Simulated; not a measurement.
# CuSe2: the cost of one run

Method: DFT PBE, scalar-relativistic, plane waves, PAW.

1 further run of the same task is left out (set aside as unsound or not needed).

## Step 1: The starting structure

It takes space group Pa-3 (No. 205, cubic). The conventional cell has a = 6.364 Å, b = 6.364 Å, c = 6.364 Å, α = 90.00°, β = 90.00°, γ = 90.00°. Zn (site symmetry -3) is surrounded by 6 Se at 2.68 Å. Around Se (site symmetry 3) lie 1 Se at 2.39 Å and 3 Zn at 2.68 Å.

As a file:

```
Zn Se
1.0
     6.36406    0.00000    0.00000
     0.00000    6.36406    0.00000
     0.00000    0.00000    6.36406
Zn Se
4 8
Direct
  0.50000 0.50000 0.00000
  0.50000 0.00000 0.50000
  0.00000 0.50000 0.50000
  0.00000 0.00000 0.00000
  0.10862 0.89138 0.39138
  0.89138 0.39138 0.10862
  0.39138 0.10862 0.89138
  0.60862 0.60862 0.60862
  0.89138 0.10862 0.60862
  0.10862 0.60862 0.89138
  0.60862 0.89138 0.10862
  0.39138 0.39138 0.39138
```

It goes back to an entry of the Materials Project, which need not be the stable form.

This cell was relaxed beforehand with the same method: volume 21.48 Å³/atom, gap on the mesh 0.81 eV.

## Step 2: Swap Zn → Cu

CuSe2 starts from the relaxed positions of ZnSe2, with all lengths scaled by 1.018, a guess from tabulated radii. Atoms that may carry a moment start with parallel spins.

## Step 3: Probe: one point at the start (CuSe2)

The input, input.yaml:

```yaml
crystal:
  lattice:
    - [6.4803050679, 0.0, 0.0]
    - [0.0, 6.4803050679, 0.0]
    - [0.0, 0.0, 6.4803050679]
  atoms:
    - { symbol: Cu, position: [0.5, 0.5, 0.0], spin: 1.0 }
    - { symbol: Cu, position: [0.5, 0.0, 0.5], spin: 1.0 }
    - { symbol: Cu, position: [0.0, 0.5, 0.5], spin: 1.0 }
    - { symbol: Cu, position: [0.0, 0.0, 0.0], spin: 1.0 }
    - { symbol: Se, position: [0.1086249926, 0.8913750074, 0.3913750074] }
    - { symbol: Se, position: [0.8913750074, 0.3913750074, 0.1086249926] }
    - { symbol: Se, position: [0.3913750074, 0.1086249926, 0.8913750074] }
    - { symbol: Se, position: [0.6086249926, 0.6086249926, 0.6086249926] }
    - { symbol: Se, position: [0.8913750074, 0.1086249926, 0.6086249926] }
    - { symbol: Se, position: [0.1086249926, 0.6086249926, 0.8913750074] }
    - { symbol: Se, position: [0.6086249926, 0.8913750074, 0.1086249926] }
    - { symbol: Se, position: [0.3913750074, 0.3913750074, 0.3913750074] }
basis:
  ecutwfc: 420
kpoints:
  mp_grid: { grid: [4, 4, 4] }
hamiltonian:
  xc: pbe
scf:
  occupations: { method: gaussian, width: 0.1 }
  lower_state_search: "off"
output:
  forces: true
  stress: true
  eigenvalues: true
  populations: true
magnetization:
  spin_polarized: true
```

Run with:

```
> dft run input.yaml --threads 2 --pin off --max-ram 5120MiB --backend cpu --events-out ev --progress --plain --runs-dir out
```

Q: Estimate wall time and peak memory on 2 threads of Intel Xeon at 2.70GHz, shared host.

About 52 s, with a peak of 1 GiB.
